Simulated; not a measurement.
# GaBSb2: a single-point run

Wanted: a converged single-point run for GaBSb2, and a check of what comes out. The structure is shown as the input types it. The cell is built on a prototype (ordering on zincblende) and needn't be the phase found in nature.

Computed with an electronic-structure code (density functional or hybrid calculation with the settings of its input, plane waves (as first typed), unless a step's input says otherwise).

**1. The starting structure**

It takes space group P-4m2 (No. 115, tetragonal). Conventional cell: a = 3.994 Å, b = 3.994 Å, c = 5.800 Å, α = 90.00°, β = 90.00°, γ = 90.00°. Around B (site symmetry -4m2) lie 4 Sb at 2.36 Å. Sb (site symmetry 2mm) has 2 B at 2.36 Å and 2 Ga at 2.58 Å as nearest neighbours. Ga (site symmetry -4m2) is surrounded by 4 Sb at 2.58 Å.

Coordinates:

```
B Sb Ga
1.0
     3.99420    0.00000    0.00000
     0.00000    3.99420    0.00000
     0.00000    0.00000    5.80038
B Sb Ga
1 2 1
Direct
  0.00000 0.00000 0.00000
  0.00000 0.50000 0.21729
  0.50000 0.00000 0.78271
  0.50000 0.50000 0.50000
```

**2. The calculation**

File input.yaml:

```yaml
crystal:
  lattice:
    - [3.9942036231, 0.0, 0.0]
    - [0.0, 3.9942036231, 0.0]
    - [0.0, 0.0, 5.8003750064]
  atoms:
    - { symbol: B, position: [0.0, 0.0, 0.0] }
    - { symbol: Sb, position: [0.0, 0.5, 0.2172915756] }
    - { symbol: Ga, position: [0.5, 0.5, 0.5] }
    - { symbol: Sb, position: [0.5, 0.0, 0.7827084244] }
kpoints:
  mp_grid: { grid: [4, 4, 4] }
hamiltonian:
  xc: pbe
scf:
  occupations: { method: fermi_dirac, width: 0.02 }
  n_extra_bands: 5
  max_iter: 86
output:
  forces: true
  stress: true
  eigenvalues: true
basis:
  ecutwfc: 40
```

Command:

```
$ dft run input.yaml --threads 4 --pin off --max-ram 3686MiB --backend cpu --events-out ev --progress --plain --runs-dir out
```

Q: Will this input give a usable result? If not, why, and what should change?

The program finished normally, with warnings (cutoff below recommended). It gives a pressure of -1550 GPa and a largest force of 3.7 eV/Å, which is large.

In the input, basis.ecutwfc is 40. The cutoff lies far under what these potentials need. The potentials' recommended cutoff is 420 eV.

Run again and compare: delete basis.ecutwfc (the default then holds).

Run times: of two timed runs behind this (inputs of 4 atoms), the shorter took 0.32 s of wall time and the longer 0.94 s, on 4 threads of Intel Xeon 6975P-C (Granite Rapids). Among them: PBE single point, 0.94 s. The hosts were shared with other jobs. The program was a development build.
